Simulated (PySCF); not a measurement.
# OsO2⁻: the SCF solver's settings

The same problem is solved with other solver options, one edit a run.

Method: method and basis as typed in the scripts; program: PySCF 2.14.0.

### 1 The starting structure

OsO2⁻: 3 atoms, charge -1, spin multiplicity 2.

Bond lengths: Os1–O2 1.739 Å, Os1–O3 1.739 Å. Angles: O2–Os1–O3 151.6°.

### 2 The base run

File input.py:

```python
from pyscf import gto, scf

mol = gto.M(
    atom='Os 0 0 -0.061; O 1.6856 0 0.3658; O -1.6856 0 0.3658',
    basis='sbkjc',
    ecp={'Os': 'sbkjc', 'O': 'sbkjc'},
    charge=-1,
    spin=1,
    verbose=4,
)
mf = scf.UHF(mol)
mf = mf.newton()
mf.kernel()
mf.mulliken_pop()
mf.dip_moment()
print('orbital energies (hartree):', [e[max(0, n-3):n+3].round(4) for e, n in zip(mf.mo_energy, mol.nelec)])
```

Command:

```
$ OMP_NUM_THREADS=1 python input.py
```

Its log is not repeated here.

In short: E(SCF) = -121.750800 Eh, 7 macro-iterations, ⟨S²⟩ = 0.845.

The dipole of an ion depends on the origin. No search for the lowest state was made; open d or f shells can end in a higher solution.

### 3 Second-order solver off

Variant 1 changes second-order solver: on → off.

input.py, as its differences from that of step 2:

```diff
@@ -11,3 +11,2 @@
 mf = scf.UHF(mol)
-mf = mf.newton()
 mf.kernel()
```

Command:

```
$ OMP_NUM_THREADS=1 python input.py
```

What it wrote:

```text
PySCF version 2.14.0

[INPUT] verbose = 4
[INPUT] num. atoms = 3
[INPUT] num. electrons = 29
[INPUT] charge = -1
[INPUT] spin (= nelec alpha-beta = 2S) = 1
[INPUT] symmetry False subgroup None
[INPUT] Mole.unit = angstrom
[INPUT] Symbol           X                Y                Z      unit          X                Y                Z       unit  Magmom
[INPUT]  1 Os     0.000000000000   0.000000000000  -0.061000000000 AA    0.000000000000   0.000000000000  -0.115273293598 Bohr   0.0
[INPUT]  2 O      1.685600000000   0.000000000000   0.365800000000 AA    3.185322355567   0.000000000000   0.691261816366 Bohr   0.0
[INPUT]  3 O     -1.685600000000   0.000000000000   0.365800000000 AA   -3.185322355567   0.000000000000   0.691261816366 Bohr   0.0

nuclear repulsion = 64.0833773692608
number of shells = 19
number of NR pGTOs = 85
number of NR cGTOs = 47
basis = sbkjc
ecp = {'Os': 'sbkjc', 'O': 'sbkjc'}

******** <class 'pyscf.scf.uhf.UHF'> ********
method = UHF
initial guess = minao
damping factor = 0
level_shift factor = 0
DIIS = <class 'pyscf.scf.diis.CDIIS'>
diis_start_cycle = 1
diis_space = 8
diis_damp = 0
SCF conv_tol = 1e-09
SCF conv_tol_grad = None
SCF max_cycles = 50
direct_scf = True
direct_scf_tol = 1e-13
number electrons alpha = 15  beta = 14
Set gradient conv threshold to 3.16228e-05
init E= -117.537691101686
[... the frontier-level lines of each cycle are left out ...]

cycle= 1 E= -116.822187397434  delta_E= 0.716  |g|= 2.26  |ddm|= 6.46
cycle= 2 E= -114.572117281054  delta_E= 2.25  |g|=  3.4  |ddm|= 9.97
cycle= 3 E= -121.342856007573  delta_E= -6.77  |g|= 0.814  |ddm|= 7.66
cycle= 4 E= -121.623650221415  delta_E= -0.281  |g|= 0.443  |ddm|= 0.765
cycle= 5 E= -121.718856276045  delta_E= -0.0952  |g|= 0.133  |ddm|= 0.292
cycle= 6 E= -121.733053552671  delta_E= -0.0142  |g|= 0.0305  |ddm|= 0.175
cycle= 7 E= -121.734199450203  delta_E= -0.00115  |g|= 0.0166  |ddm|= 0.0541
cycle= 8 E= -121.735340925857  delta_E= -0.00114  |g|= 0.0109  |ddm|= 0.0691
cycle= 9 E= -121.736270208718  delta_E= -0.000929  |g|= 0.00956  |ddm|= 0.0632
cycle= 10 E= -121.737386795548  delta_E= -0.00112  |g|= 0.00913  |ddm|= 0.0821
[... 25 lines of further cycles left out ...]
cycle= 36 E= -121.732518328093  delta_E= 9.05e-08  |g|= 8.49e-05  |ddm|= 0.00134
cycle= 37 E= -121.732518282903  delta_E= 4.52e-08  |g|= 6e-05  |ddm|= 0.001
cycle= 38 E= -121.732518280834  delta_E= 2.07e-09  |g|= 5.08e-05  |ddm|= 0.000322
cycle= 39 E= -121.732518271907  delta_E= 8.93e-09  |g|= 3.82e-05  |ddm|= 0.000467
cycle= 40 E= -121.732518266669  delta_E= 5.24e-09  |g|= 3.47e-05  |ddm|= 0.000178
cycle= 41 E= -121.732518254151  delta_E= 1.25e-08  |g|= 2.65e-05  |ddm|= 0.00041
cycle= 42 E= -121.732518237865  delta_E= 1.63e-08  |g|= 1.64e-05  |ddm|= 0.000647
cycle= 43 E= -121.732518233353  delta_E= 4.51e-09  |g|= 1.16e-05  |ddm|= 0.000309
cycle= 44 E= -121.732518230841  delta_E= 2.51e-09  |g|= 6.18e-06  |ddm|= 0.000327
cycle= 45 E= -121.73251823068  delta_E= 1.61e-10  |g|= 3.86e-06  |ddm|= 8.81e-05
Extra cycle  E= -121.732518230725  delta_E= -4.47e-11  |g|= 3.42e-06  |ddm|= 8.34e-06
converged SCF energy = -121.732518230725  <S^2> = 0.86930731  2S+1 = 2.1159464
 ** Mulliken pop       alpha | beta **
pop of  0 Os 5s        1.00421 | 1.00916
pop of  0 Os 6s        0.49265 | 0.09728
pop of  0 Os 7s        0.16261 | 0.00439
pop of  0 Os 8s        0.02253 | 0.01097
pop of  0 Os 5px       0.98530 | 0.98614
pop of  0 Os 5py       0.98564 | 0.97310
pop of  0 Os 5pz       0.98103 | 0.98009
pop of  0 Os 6px       0.02207 | -0.00549
pop of  0 Os 6py       0.11842 | 0.02728
pop of  0 Os 6pz       0.08332 | 0.02787
pop of  0 Os 7px       0.01526 | 0.01494
pop of  0 Os 7py       0.04079 | 0.01249
pop of  0 Os 7pz       0.04260 | 0.01704
pop of  0 Os 8px       0.03485 | 0.03280
pop of  0 Os 8py       0.01739 | 0.03413
pop of  0 Os 8pz       0.02242 | 0.02438
pop of  0 Os 5dxy      0.28900 | 0.14442
pop of  0 Os 5dyz      0.74144 | 0.77281
pop of  0 Os 5dz^2     0.67155 | 0.71319
pop of  0 Os 5dxz      0.25222 | 0.18159
pop of  0 Os 5dx2-y2    0.56410 | 0.23007
pop of  0 Os 6dxy      0.16556 | 0.09407
pop of  0 Os 6dyz      0.22405 | 0.20142
pop of  0 Os 6dz^2     0.21523 | 0.19445
pop of  0 Os 6dxz      0.13050 | 0.09403
pop of  0 Os 6dx2-y2    0.18571 | 0.09460
pop of  0 Os 7dxy      0.01810 | 0.00877
pop of  0 Os 7dyz      0.02472 | 0.02344
pop of  0 Os 7dz^2     0.02841 | 0.02335
pop of  0 Os 7dxz      0.02148 | 0.01328
pop of  0 Os 7dx2-y2    0.04053 | 0.01538
pop of  1 O 2s        0.70671 | 0.71922
pop of  1 O 3s        0.21405 | 0.22685
pop of  1 O 2px       0.59198 | 0.62496
pop of  1 O 2py       0.44829 | 0.60098
pop of  1 O 2pz       0.55188 | 0.62574
pop of  1 O 3px       0.19442 | 0.17727
pop of  1 O 3py       0.23915 | 0.25306
pop of  1 O 3pz       0.25167 | 0.24620
pop of  2 O 2s        0.70671 | 0.71922
pop of  2 O 3s        0.21405 | 0.22685
pop of  2 O 2px       0.59198 | 0.62496
pop of  2 O 2py       0.44829 | 0.60098
pop of  2 O 2pz       0.55188 | 0.62574
pop of  2 O 3px       0.19442 | 0.17727
pop of  2 O 3py       0.23915 | 0.25306
pop of  2 O 3pz       0.25167 | 0.24620
In total            15.00000 | 14.00000
 ** Mulliken atomic charges   ( Nelec_alpha | Nelec_beta ) **
charge of  0Os =      0.34487  (     8.60369      7.05144 )
charge of  1O =     -0.67244  (     3.19815      3.47428 )
charge of  2O =     -0.67244  (     3.19815      3.47428 )

WARN: System has nonzero charge -1; the dipole moment is origin-dependent.
Location of origin: [0. 0. 0.]

Dipole moment(X, Y, Z, Debye):  0.00000,  0.00000, -1.17277
orbital energies (hartree): [array([-0.2042, -0.1694, -0.1449,  0.2386,  0.2452,  0.2751]), array([-0.2739, -0.1688, -0.1586,  0.1792,  0.2476,  0.2543])]
```

Run time: 1.7 s. Hardware: 1 thread of Arm Neoverse N1, shared host; peak memory 0.14 GiB.

This run: E(SCF) = -121.732518 Eh (+0.4975 eV from the base), ⟨S²⟩ = 0.869.

### 4 Point-group symmetry on

Variant 2 changes point-group symmetry: off → on.

input.py, as its differences from that of step 2:

```diff
@@ -8,2 +8,3 @@
     spin=1,
+    symmetry=True,
     verbose=4,
```

Command:

```
$ OMP_NUM_THREADS=1 python input.py
```

What it wrote:

```text
[... 7 set-up lines left out, the same as in an earlier log ...]
[INPUT] symmetry True subgroup None
[... 7 set-up lines left out, the same as in an earlier log ...]
point group symmetry = C2v
symmetry origin: [0.         0.         0.02499368]
symmetry axis x: [-0.  1. -0.]
symmetry axis y: [1. 0. 0.]
symmetry axis z: [ 0.  0. -1.]
num. orbitals of irrep A1 = 20
num. orbitals of irrep A2 = 5
num. orbitals of irrep B1 = 9
num. orbitals of irrep B2 = 13
[... 5 set-up lines left out, the same as in an earlier log ...]
Freeze 0 electrons in irreps []
    29 free electrons in irreps A1 A2 B1 B2
[... 1 set-up line left out, the same as in an earlier log ...]
******** <class 'pyscf.soscf.newton_ah.SecondOrderSymAdaptedUHF'> ********
method = SecondOrderSymAdaptedUHF
[... 13 set-up lines left out, the same as in an earlier log ...]
******** <class 'pyscf.scf.uhf_symm.SymAdaptedUHF'> Newton solver flags ********
SCF tol = 1e-09
conv_tol_grad = None
max. SCF cycles = 50
[... 2 set-up lines left out, the same as in an earlier log ...]
max_cycle_inner = 12
max_stepsize = 0.05
ah_start_tol = 1e+09
ah_level_shift = 0
ah_conv_tol = 1e-12
ah_lindep = 1e-14
ah_start_cycle = 1
ah_max_cycle = 40
ah_grad_trust_region = 2.5
kf_interval = 4
kf_trust_region = 5
canonicalization = True
Set conv_tol_grad to 3.16228e-05
[... 1 set-up line left out, the same as in an earlier log ...]
[... 1 set-up line left out, the same as in an earlier log ...]
[... 1 set-up line left out, the same as in an earlier log ...]
[... 1 set-up line left out, the same as in an earlier log ...]
Initial guess E= -116.822187397434  |g|= 2.25946
macro= 0  E= -120.625199358266  delta_E= -3.80301  |g|= 1.18216  3 KF 15 JK
macro= 1  E= -121.541238963714  delta_E= -0.91604  |g|= 0.392267  3 KF 16 JK
macro= 2  E= -121.743775505064  delta_E= -0.202537  |g|= 0.0668883  4 KF 21 JK
macro= 3  E= -121.750701475186  delta_E= -0.00692597  |g|= 0.0104614  4 KF 18 JK
macro= 4  E= -121.750800498576  delta_E= -9.90234e-05  |g|= 4.33585e-05  4 KF 18 JK
macro= 5  E= -121.750800498577  delta_E= -3.69482e-13  |g|= 1.10639e-05  1 KF 2 JK
Canonicalize SCF orbitals
macro X = 6  E=-121.750800498577  |g|= 1.10639e-05  total 20 KF 97 JK
converged SCF energy = -121.750800498577  <S^2> = 0.84503782  2S+1 = 2.0928811
 ** Mulliken pop       alpha | beta **
pop of  0 Os 5s        1.00467 | 1.00551
pop of  0 Os 6s        0.53930 | 0.43023
pop of  0 Os 7s        0.10560 | 0.17621
pop of  0 Os 8s        0.02338 | 0.02315
pop of  0 Os 5px       0.98500 | 0.97933
pop of  0 Os 5py       0.98136 | 0.97122
pop of  0 Os 5pz       0.98495 | 0.96980
pop of  0 Os 6px       0.01744 | -0.00043
pop of  0 Os 6py       0.08946 | 0.04847
pop of  0 Os 6pz       0.08288 | 0.03441
pop of  0 Os 7px       0.01424 | 0.01271
pop of  0 Os 7py       0.02668 | 0.01269
pop of  0 Os 7pz       0.03002 | 0.01820
pop of  0 Os 8px       0.03462 | 0.04109
pop of  0 Os 8py       0.02328 | 0.03283
pop of  0 Os 8pz       0.02025 | 0.03681
pop of  0 Os 5dxy      0.29094 | 0.14628
pop of  0 Os 5dyz      0.78600 | 0.77898
pop of  0 Os 5dz^2     0.73665 | 0.07319
pop of  0 Os 5dxz      0.31591 | 0.19197
pop of  0 Os 5dx2-y2    0.59287 | 0.43811
pop of  0 Os 6dxy      0.15085 | 0.09954
pop of  0 Os 6dyz      0.19310 | 0.19749
pop of  0 Os 6dz^2     0.18407 | 0.04017
pop of  0 Os 6dxz      0.14175 | 0.09905
pop of  0 Os 6dx2-y2    0.16714 | 0.13455
pop of  0 Os 7dxy      0.01353 | 0.00976
pop of  0 Os 7dyz      0.01619 | 0.01939
pop of  0 Os 7dz^2     0.01728 | 0.00699
pop of  0 Os 7dxz      0.01828 | 0.01227
pop of  0 Os 7dx2-y2    0.03507 | 0.03480
pop of  1 O 2s        0.70898 | 0.72092
pop of  1 O 3s        0.21419 | 0.22449
pop of  1 O 2px       0.57181 | 0.62695
pop of  1 O 2py       0.47307 | 0.59370
pop of  1 O 2pz       0.54864 | 0.61431
pop of  1 O 3px       0.18522 | 0.18989
pop of  1 O 3py       0.24123 | 0.24797
pop of  1 O 3pz       0.24548 | 0.24436
pop of  2 O 2s        0.70898 | 0.72092
pop of  2 O 3s        0.21419 | 0.22449
pop of  2 O 2px       0.57181 | 0.62695
pop of  2 O 2py       0.47307 | 0.59370
pop of  2 O 2pz       0.54864 | 0.61431
pop of  2 O 3px       0.18522 | 0.18989
pop of  2 O 3py       0.24123 | 0.24797
pop of  2 O 3pz       0.24548 | 0.24436
In total            15.00000 | 14.00000
 ** Mulliken atomic charges   ( Nelec_alpha | Nelec_beta ) **
charge of  0Os =      0.30244  (     8.62276      7.07480 )
charge of  1O =     -0.65122  (     3.18862      3.46260 )
charge of  2O =     -0.65122  (     3.18862      3.46260 )

WARN: System has nonzero charge -1; the dipole moment is origin-dependent.
Location of origin: [0. 0. 0.]

Dipole moment(X, Y, Z, Debye): -0.00000,  0.00000, -1.34902
orbital energies (hartree): [array([-0.2098, -0.1907, -0.1714,  0.2423,  0.2452,  0.2561]), array([-0.2869, -0.2133, -0.1289,  0.2265,  0.2387,  0.2652])]
```

It took 2.2 s on 1 thread of Arm Neoverse N1, shared host.

This run: E(SCF) = -121.750800 Eh (no change), 6 macro-iterations, ⟨S²⟩ = 0.845.

### 5 DIIS space 12

Variant 3 changes DIIS space: default → 12.

input.py, as its differences from that of step 2:

```diff
@@ -11,2 +11,3 @@
 mf = scf.UHF(mol)
+mf.diis_space = 12
 mf = mf.newton()
```

Command:

```
$ OMP_NUM_THREADS=1 python input.py
```

What it wrote:

```text
[... 21 set-up lines left out, the same as in an earlier log ...]
******** <class 'pyscf.soscf.newton_ah.SecondOrderUHF'> ********
method = SecondOrderUHF
[... 5 set-up lines left out, the same as in an earlier log ...]
diis_space = 12
[... 7 set-up lines left out, the same as in an earlier log ...]
******** <class 'pyscf.scf.uhf.UHF'> Newton solver flags ********
[... 18 set-up lines left out, the same as in an earlier log ...]
[... the frontier-level lines of each cycle are left out ...]
[... 1 set-up line left out, the same as in an earlier log ...]
[... 2 set-up lines left out, the same as in an earlier log ...]
macro= 0  E= -120.625199358266  delta_E= -3.80301  |g|= 1.18216  3 KF 15 JK
macro= 1  E= -121.541238963714  delta_E= -0.91604  |g|= 0.392267  3 KF 16 JK
macro= 2  E= -121.743775506018  delta_E= -0.202537  |g|= 0.0668883  4 KF 21 JK
macro= 3  E= -121.750621937425  delta_E= -0.00684643  |g|= 0.00893493  4 KF 18 JK
macro= 4  E= -121.750800460313  delta_E= -0.000178523  |g|= 0.000478677  4 KF 17 JK
macro= 5  E= -121.750800498599  delta_E= -3.82861e-08  |g|= 2.35451e-05  2 KF 13 JK
macro= 6  E= -121.750800498599  delta_E= 8.52651e-14  |g|= 1.05859e-05  1 KF 2 JK
Canonicalize SCF orbitals
macro X = 7  E=-121.750800498599  |g|= 1.05859e-05  total 22 KF 110 JK
converged SCF energy = -121.750800498599  <S^2> = 0.84508429  2S+1 = 2.0929255
 ** Mulliken pop       alpha | beta **
pop of  0 Os 5s        1.00467 | 1.00551
pop of  0 Os 6s        0.53931 | 0.43023
pop of  0 Os 7s        0.10560 | 0.17623
pop of  0 Os 8s        0.02338 | 0.02315
pop of  0 Os 5px       0.98500 | 0.97933
pop of  0 Os 5py       0.98136 | 0.97122
pop of  0 Os 5pz       0.98495 | 0.96981
pop of  0 Os 6px       0.01745 | -0.00043
pop of  0 Os 6py       0.08947 | 0.04847
pop of  0 Os 6pz       0.08289 | 0.03441
pop of  0 Os 7px       0.01424 | 0.01271
pop of  0 Os 7py       0.02668 | 0.01268
pop of  0 Os 7pz       0.03002 | 0.01820
pop of  0 Os 8px       0.03462 | 0.04109
pop of  0 Os 8py       0.02328 | 0.03283
pop of  0 Os 8pz       0.02025 | 0.03681
pop of  0 Os 5dxy      0.29095 | 0.14628
pop of  0 Os 5dyz      0.78600 | 0.77898
pop of  0 Os 5dz^2     0.73664 | 0.07321
pop of  0 Os 5dxz      0.31595 | 0.19195
pop of  0 Os 5dx2-y2    0.59288 | 0.43808
pop of  0 Os 6dxy      0.15085 | 0.09954
pop of  0 Os 6dyz      0.19310 | 0.19749
pop of  0 Os 6dz^2     0.18407 | 0.04017
pop of  0 Os 6dxz      0.14176 | 0.09904
pop of  0 Os 6dx2-y2    0.16714 | 0.13454
pop of  0 Os 7dxy      0.01353 | 0.00976
pop of  0 Os 7dyz      0.01619 | 0.01939
pop of  0 Os 7dz^2     0.01728 | 0.00699
pop of  0 Os 7dxz      0.01828 | 0.01227
pop of  0 Os 7dx2-y2    0.03507 | 0.03480
pop of  1 O 2s        0.70898 | 0.72092
pop of  1 O 3s        0.21419 | 0.22448
pop of  1 O 2px       0.57180 | 0.62695
pop of  1 O 2py       0.47312 | 0.59368
pop of  1 O 2pz       0.54863 | 0.61431
pop of  1 O 3px       0.18522 | 0.18989
pop of  1 O 3py       0.24125 | 0.24797
pop of  1 O 3pz       0.24548 | 0.24437
pop of  2 O 2s        0.70897 | 0.72092
pop of  2 O 3s        0.21419 | 0.22449
pop of  2 O 2px       0.57179 | 0.62697
pop of  2 O 2py       0.47301 | 0.59375
pop of  2 O 2pz       0.54862 | 0.61434
pop of  2 O 3px       0.18522 | 0.18989
pop of  2 O 3py       0.24122 | 0.24797
pop of  2 O 3pz       0.24548 | 0.24436
In total            15.00000 | 14.00000
 ** Mulliken atomic charges   ( Nelec_alpha | Nelec_beta ) **
charge of  0Os =      0.30242  (     8.62285      7.07474 )
charge of  1O =     -0.65122  (     3.18866      3.46257 )
charge of  2O =     -0.65119  (     3.18850      3.46270 )

WARN: System has nonzero charge -1; the dipole moment is origin-dependent.
Location of origin: [0. 0. 0.]

Dipole moment(X, Y, Z, Debye): -0.00026, -0.00000, -1.34885
orbital energies (hartree): [array([-0.2098, -0.1907, -0.1714,  0.2423,  0.2452,  0.2561]), array([-0.2869, -0.2133, -0.1289,  0.2265,  0.2387,  0.2652])]
```

Wall time 2.3 s (1 thread of Arm Neoverse N1, shared host).

Outcome: E(SCF) = -121.750800 Eh (no change), 7 macro-iterations, ⟨S²⟩ = 0.845.

### 6 All runs together

```csv
run,E(SCF) (hartree),from base (eV),cycles,"gap, α spin (eV)"
base,-121.750800,0,7 macro,11.26
second-order solver off,-121.732518,+0.4975,45,10.44
point-group symmetry on,-121.750800,0.0000,6 macro,11.26
DIIS space 12,-121.750800,0.0000,7 macro,11.26
```

Wall time on 1 thread of Arm Neoverse N1, shared host, start-up included: base 2.3 s; second-order solver off 1.7 s; point-group symmetry on 2.2 s; DIIS space 12 2.3 s.

Distance from each run's final energy (log10 hartree) by cycle:

```csv
run,cycle 1,cycle 2,cycle 3,cycle 5,cycle 8,cycle 12
base,0.1,-0.7,-2.2,-7.4,done,done
second-order solver off,0.7,0.9,-0.4,-1.9,-2.5,-2.2
point-group symmetry on,0.1,-0.7,-2.2,< -11,done,done
DIIS space 12,0.1,-0.7,-2.2,-7.4,done,done
```

The SCF energy stays the same, to the digits that matter, with point-group symmetry on or DIIS space 12. With second-order solver off the SCF ends in another solution, 0.50 eV higher: the path to self-consistency decides the state here. The cycles with DIIS space 12 repeat those of the base digit for digit, so the setting never acted.
